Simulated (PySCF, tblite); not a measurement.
**C₄H₆GeO₃Si: geometry, infrared bands and NMR shifts**

What infrared bands and NMR shifts should C₄H₆GeO₃Si (`C#C[SiH2][O][GeH]([CH]=O)[CH]=O`) show?

Programs: tblite 0.8.0 and PySCF 2.14.0, with density-fitted response routines of our own. Each step states its level of theory. These are calculated values for one molecule in the gas phase, unless marked as measured. Atoms count from 0, in the outputs and in this text.

## (1) The starting structure

15 atoms, charge 0, multiplicity 1; geometry from: force field or distance geometry start.

Bonds of the start (Å): C0–C1 1.21, C1–Si2 1.83, Si2–O3 1.72, O3–Ge4 1.79, Ge4–C5 1.93, C5–O6 1.23, Ge4–C7 1.93, C7–O8 1.22, C0–H9 1.07, Si2–H10 1.46, Si2–H11 1.48, Ge4–H12 1.54, C5–H13 1.08, C7–H14 1.09.

## (2) Relaxing the molecule with GFN2-xTB

What the job is given:

```
{"job": {"kind": "relax", "xc": "GFN2-xTB", "basis": "xTB"}, "charge": 0, "multiplicity": 1}
C      1.957000     2.045800    -0.677100
C      1.878100     0.854400    -0.469800
Si     1.763200    -0.938000    -0.130000
O      0.263400    -1.427700    -0.824300
Ge    -1.141900    -0.937700     0.165300
C     -2.376600    -0.061800    -1.027400
O     -2.101200     0.134900    -2.209900
C     -0.632100     0.351100     1.511000
O     -0.832300     1.533700     1.312000
H      1.983400     3.101100    -0.865300
H      2.832600    -1.626200    -0.853700
H      1.757000    -1.225900     1.319500
H     -1.857400    -2.091800     0.893000
H     -3.320100     0.261900    -0.619400
H     -0.177600     0.034200     2.454200
```

On the command line:

```bash
> OMP_NUM_THREADS=1 python probes_run.py task.json out
```

This one command runs all jobs of the session in turn.

The program printed:

```text
step      E/eV     max force
  0    -744.47571    3.114
  1    -744.55622    3.841
  2    -744.68960    1.561
  3    -744.69958    2.278
  4    -744.76323    0.765
  5    -744.81136    0.797
  6    -744.86966    1.279
  7    -744.90345    0.906
  8    -744.92475    0.605
  9    -744.94134    0.474
 10    -744.96223    0.578
 11    -744.97418    0.380
 12    -744.99101    0.353
 13    -745.00695    0.515
 14    -745.02582    0.535
 15    -745.04160    0.361
 16    -745.05165    0.250
 17    -745.05746    0.201
 18    -745.06206    0.209
 19    -745.06709    0.219
 20    -745.07305    0.198
 21    -745.07907    0.225
 22    -745.08480    0.212
 23    -745.09076    0.260
 24    -745.09672    0.279
 25    -745.10182    0.196
 26    -745.10590    0.154
 27    -745.10956    0.195
 28    -745.11406    0.224
 29    -745.12013    0.221
 30    -745.12656    0.196
 31    -745.13176    0.181
 32    -745.13674    0.234
 33    -745.14319    0.279
 34    -745.15039    0.278
 35    -745.15723    0.277
 36    -745.16209    0.329
 37    -745.16840    0.262
 38    -745.17447    0.174
 39    -745.17987    0.181
 40    -745.18332    0.249
 41    -745.18634    0.186
 42    -745.18939    0.162
 43    -745.19226    0.123
 44    -745.19479    0.188
 45    -745.19776    0.191
 46    -745.20032    0.167
 47    -745.20278    0.110
 48    -745.20421    0.107
 49    -745.20710    0.130
 50    -745.21014    0.159
 51    -745.21371    0.191
 52    -745.21625    0.291
 53    -745.21822    0.163
 54    -745.22040    0.144
 55    -745.22271    0.194
 56    -745.22395    0.130
 57    -745.22540    0.109
 58    -745.22753    0.139
 59    -745.23124    0.148
 60    -745.23592    0.155
 61    -745.23728    0.352
 62    -745.23929    0.135
 63    -745.24006    0.084
 64    -745.24103    0.081
 65    -745.24230    0.175
 66    -745.24390    0.156
 67    -745.24534    0.089
 68    -745.24628    0.069
 69    -745.24706    0.077
 70    -745.24802    0.108
 71    -745.24953    0.115
 72    -745.25125    0.147
 73    -745.25303    0.141
 74    -745.25465    0.197
 75    -745.25609    0.077
 76    -745.25702    0.084
 77    -745.25754    0.095
 78    -745.25775    0.063
 79    -745.25802    0.061
 80    -745.25838    0.044
 81    -745.25885    0.053
 82    -745.25930    0.061
 83    -745.25968    0.059
 84    -745.25992    0.048
 85    -745.26011    0.039
 86    -745.26025    0.040
 87    -745.26036    0.038
 88    -745.26047    0.032
 89    -745.26061    0.038
 90    -745.26076    0.031
 91    -745.26088    0.031
 92    -745.26098    0.034
 93    -745.26110    0.038
 94    -745.26126    0.051
 95    -745.26150    0.054
 96    -745.26181    0.050
 97    -745.26215    0.050
 98    -745.26243    0.049
 99    -745.26265    0.048
100    -745.26282    0.052
101    -745.26298    0.042
102    -745.26319    0.044
103    -745.26346    0.040
104    -745.26363    0.030
105    -745.26371    0.019
106    -745.26380    0.022
107    -745.26390    0.035
108    -745.26403    0.035
109    -745.26413    0.024
110    -745.26418    0.013
111    -745.26420    0.011
112    -745.26423    0.015
113    -745.26427    0.020
114    -745.26432    0.026
115    -745.26437    0.027
116    -745.26442    0.024
117    -745.26446    0.015
118    -745.26449    0.012
119    -745.26451    0.010
120    -745.26454    0.014
121    -745.26458    0.020
122    -745.26467    0.030
123    -745.26477    0.031
124    -745.26486    0.026
125    -745.26491    0.012
126    -745.26493    0.011
127    -745.26495    0.016
128    -745.26499    0.017
129    -745.26503    0.018
130    -745.26506    0.010
```

Relaxation path: (not every step is listed)

```tsv
step	energy from step 0 (eV)	largest force (eV/Å)
0	0.0000	3.1139
1	-0.0805	3.8408
2	-0.2139	1.5606
3	-0.2239	2.2776
4	-0.2875	0.7654
5	-0.3356	0.7972
6	-0.3939	1.2794
7	-0.4277	0.9061
8	-0.4490	0.6051
19	-0.5914	0.2190
30	-0.6508	0.1957
41	-0.7106	0.1865
52	-0.7405	0.2907
63	-0.7643	0.0841
74	-0.7789	0.1970
85	-0.7844	0.0391
96	-0.7861	0.0502
107	-0.7882	0.0347
118	-0.7888	0.0118
125	-0.7892	0.0124
126	-0.7892	0.0110
127	-0.7892	0.0160
128	-0.7893	0.0172
129	-0.7893	0.0177
130	-0.7893	0.0097
```

Distances of close pairs at the start and the end, largest changes first:

```tsv
bond	before (Å)	after (Å)	change (Å)
Ge4–C5	1.927	2.036	+0.109
Ge4–C7	1.932	2.033	+0.102
Si2–O3	1.724	1.643	-0.081
O3–Ge4	1.787	1.737	-0.051
C5–O6	1.230	1.194	-0.036
C1–Si2	1.828	1.856	+0.028
C5–H13	1.078	1.105	+0.027
C7–O8	1.216	1.193	-0.023
```

The end geometry stands in the next job.

## (3) Harmonic vibrations with GFN2-xTB

What the job is given:

```
{"job": {"kind": "ir", "xc": "GFN2-xTB", "basis": "xTB"}, "charge": 0, "multiplicity": 1}
C      2.102005     1.992818    -0.658568
C      1.987890     0.798762    -0.572202
Si     1.734496    -1.035579    -0.452370
O      0.355868    -1.334662     0.389707
Ge    -1.276478    -0.767733     0.562146
C     -1.941431    -0.223988    -1.284220
O     -1.192829    -0.087572    -2.204243
C     -1.139050     0.703344     1.959069
O     -2.064684     1.266330     2.457666
H      2.214451     3.036902    -0.735662
H      1.610658    -1.605513    -1.792338
H      2.741432    -1.650936     0.412255
H     -2.018835    -1.997567     1.075670
H     -3.026725    -0.049045    -1.397002
H     -0.091182     0.962427     2.218181
```

The program printed:

```text
mode    cm-1     km/mol
  1      13.9      0.17
  2      23.7      1.14
  3      28.9      8.61
  4      55.3      1.44
  5      64.3      4.73
  6      76.4      8.48
  7     111.6      3.65
  8     161.2      3.97
  9     166.3     11.41
 10     209.9      2.12
 11     284.3      4.04
 12     313.4     22.42
 13     340.8     13.46
 14     417.4     25.42
 15     452.8     47.42
 16     502.4     82.49
 17     525.2     15.42
 18     534.8     15.61
 19     605.6     54.37
 20     618.4    196.31
 21     648.8      0.37
 22     684.5     40.92
 23     685.7     20.79
 24     742.8    304.00
 25     757.1    134.79
 26     768.4    222.12
 27     774.8    170.78
 28     882.0    421.67
 29    1288.1     62.50
 30    1295.9     96.51
 31    1748.7    646.19
 32    1758.1    298.48
 33    1813.7    216.29
 34    2207.2     45.82
 35    2233.8    349.18
 36    2248.0    160.16
 37    2688.6     90.13
 38    2736.6    104.90
 39    3348.5      1.38
```

Which atoms move in the most intense modes:

```tsv
cm⁻¹	km/mol	atoms
618	196.3	H12 50 %, H10 23 %
743	304.0	H10 38 %, H11 34 %, Si2 19 %
768	222.1	H11 32 %, H10 23 %, H13 17 %, C5 11 %
882	421.7	O3 73 %, Si2 20 %
1749	646.2	C5 38 %, O6 30 %, C7 17 %, O8 14 %
1758	298.5	H12 29 %, C7 27 %, O8 22 %, C5 12 %
1814	216.3	H12 69 %, C7 11 %
2234	349.2	H11 78 %, H10 18 %
```

## (4) NMR shieldings: PBE0/pcSseg-1

Settings changed since step 3:

```diff
@@ -1,2 +1,2 @@
-{"job": {"kind": "ir", "xc": "GFN2-xTB", "basis": "xTB"}, "charge": 0, "multiplicity": 1}
+{"job": {"kind": "nmr", "xc": "PBE0", "basis": "pcSseg-1"}, "charge": 0, "multiplicity": 1}
 C      2.102005     1.992818    -0.658568
```

Level: GIAO PBE0/pcSseg-1 NMR shielding, non-relativistic, gas phase.

The program printed:

```text
coarse grid: 64920 points
cycle   1  E = -2746.6951965491  dE =  6.396e-01  |g| = 1.552e+00  |ddm| = 3.879e+00
cycle   2  E = -2745.3470333773  dE =  1.348e+00  |g| = 3.035e+00  |ddm| = 3.105e+00
cycle   3  E = -2747.0354281846  dE = -1.688e+00  |g| = 3.987e-01  |ddm| = 2.472e+00
cycle   4  E = -2747.0601131280  dE = -2.468e-02  |g| = 1.781e-01  |ddm| = 3.296e-01
cycle   5  E = -2747.0643890623  dE = -4.276e-03  |g| = 6.781e-02  |ddm| = 1.419e-01
cycle   6  E = -2747.0652142875  dE = -8.252e-04  |g| = 1.416e-02  |ddm| = 5.230e-02
cycle   7  E = -2747.0652472985  dE = -3.301e-05  |g| = 6.098e-03  |ddm| = 1.439e-02
cycle   8  E = -2747.0652538800  dE = -6.582e-06  |g| = 1.894e-03  |ddm| = 4.683e-03
final grid: 135656 points
cycle   9  E = -2747.0652411243  dE =  1.704e-06  |g| = 3.607e-03  |ddm| = 4.512e-03
cycle  10  E = -2747.0652327358  dE =  8.389e-06  |g| = 7.415e-03  |ddm| = 7.205e-03
cycle  11  E = -2747.0652435888  dE = -1.085e-05  |g| = 5.866e-04  |ddm| = 4.783e-03
cycle  12  E = -2747.0652436515  dE = -6.265e-08  |g| = 8.408e-05  |ddm| = 4.288e-04
cycle  13  E = -2747.0652436529  dE = -1.440e-09  |g| = 2.530e-05  |ddm| = 7.443e-05
cycle  14  E = -2747.0652436530  dE = -1.151e-10  |g| = 9.660e-06  |ddm| = 2.449e-05
converged SCF energy = -2747.0652436530

GIAO shielding tensors (ppm)
atom      isotropic    diamagn.    paramagn.     s11        s22        s33       span
  0 C       84.321     261.674    -177.354      1.474      5.546    245.942    244.468
  1 C       96.058     263.419    -167.361     -5.080      4.786    288.468    293.548
  2 Si     394.045     880.273    -486.227    347.270    384.306    450.560    103.290
  3 O      323.050     404.938     -81.889    266.284    331.678    371.186    104.902
  4 Ge    1466.460    2756.584   -1290.124   1291.377   1428.935   1679.068    387.691
  5 C      -45.156     252.632    -297.787   -140.515    -79.260     84.309    224.824
  6 O     -545.794     403.132    -948.926  -1501.272   -522.465    386.354   1887.627
  7 C      -49.410     253.997    -303.407   -133.524    -80.695     65.989    199.513
  8 O     -565.314     397.002    -962.316  -1534.837   -518.161    357.058   1891.895
  9 H       29.725      33.782      -4.057     24.772     24.946     39.457     14.685
 10 H       26.155      28.834      -2.679     23.050     24.145     31.270      8.220
 11 H       26.272      27.963      -1.691     22.480     24.632     31.705      9.225
 12 H       26.094      27.837      -1.743     18.993     22.470     36.821     17.828
 13 H       19.729      27.556      -7.827     14.495     19.726     24.968     10.473
 14 H       19.620      30.749     -11.129     13.922     20.047     24.892     10.970
```

It took 91 s on 1 thread of Arm Neoverse N1, shared host; peak memory 0.96 GiB.

Shifts follow as δ = σ(reference) − σ, with reference shieldings (ppm) from runs at the same level and on the same kind of geometry: 1H TMS 31.72, 13C TMS 186.9, 29Si TMS 349.2, 17O H2O 336.1, 73Ge GeMe4 1331. The references are single molecules in the gas phase, so shifts against H2O, NH3, PH3, H3PO4 or CFCl3 are not on the usual liquid scales and can be off by tens of ppm. Atoms listed in one row are averaged.

```tsv
atoms	environment	σ (ppm)	δ (ppm)
C5, C7	carbonyl carbon	-47.3	234.2
C0	terminal alkyne carbon	84.3	102.6
C1	alkyne carbon	96.1	90.9
H13, H14	hydrogen on a carbonyl carbon	19.67	12.04
H12	hydrogen on a germanium bonded to 2 C, O	26.09	5.62
H10, H11	hydrogen on a silicon bonded to C, O	26.21	5.50
H9	hydrogen on a terminal alkyne carbon	29.73	1.99
Si2	silicon bonded to C, O, 2 H	394.0	-44.9
O6, O8	carbonyl oxygen	-555.6	891.6
O3	oxygen bonded to Ge, Si	323.0	13.0
Ge4	germanium bonded to 2 C, O, H	1466	-135
```

The run also stored atomic charges by several schemes (e):

```tsv
atoms	Mulliken	IAO	Hirshfeld	ESP fit
C0	-0.18	-0.18	-0.08	-0.30
C1	-0.22	-0.35	-0.16	-0.21
Si2	0.91	1.02	0.41	0.62
O3	-0.85	-0.85	-0.32	-0.46
Ge4	0.89	0.85	0.42	0.30
C5, C7	-0.01	0.05	0.07	0.37
O6, O8	-0.31	-0.33	-0.19	-0.40
```

Mayer bond orders: C0–C1 2.55, C1–Si2 0.89, Si2–O3 0.95, O3–Ge4 0.76, Ge4–C5 0.79, C5–O6 1.97, Ge4–C7 0.81, C7–O8 1.98.

## (5) What came out

| quantity | value |
| --- | --- |
| strongest single infrared mode (GFN2-xTB) | 1749 cm⁻¹, 646 km/mol |
| zero-point energy (GFN2-xTB) | 49.8 kcal/mol |
| 13C shifts against TMS (PBE0/pcSseg-1, means over atoms taken as alike) | 234.2, 102.6, 90.9 ppm |
| 1H shifts against TMS (PBE0/pcSseg-1, means over atoms taken as alike) | 12.04, 5.62, 5.50, 1.99 ppm |
| 29Si shifts against TMS (PBE0/pcSseg-1) | -44.9 ppm |
| 17O shifts against H2O (PBE0/pcSseg-1, means over atoms taken as alike) | 891.6, 13.0 ppm |
| 73Ge shifts against GeMe4 (PBE0/pcSseg-1) | -135 ppm |

What this shows: The optimisation took 130 steps and gained 0.789 eV; among the close pairs (by a distance rule), Ge4–C5 changed most, from 1.927 to 2.036 Å. All 39 modes are real, so the xTB geometry is a minimum. The strongest single mode, at 1749 cm⁻¹, is carried by C5, O6, C7, O8. GFN2-xTB is a fitted tight-binding method: band positions and strengths are rough. Its intensities can rank the bands wrongly. At PBE0/pcSseg-1: Shielding is most anisotropic at O6, O8 (span 1890 ppm, paramagnetic term -956 ppm). Spin-orbit coupling is left out, which matters for shieldings and couplings at and beside the heavy atoms.
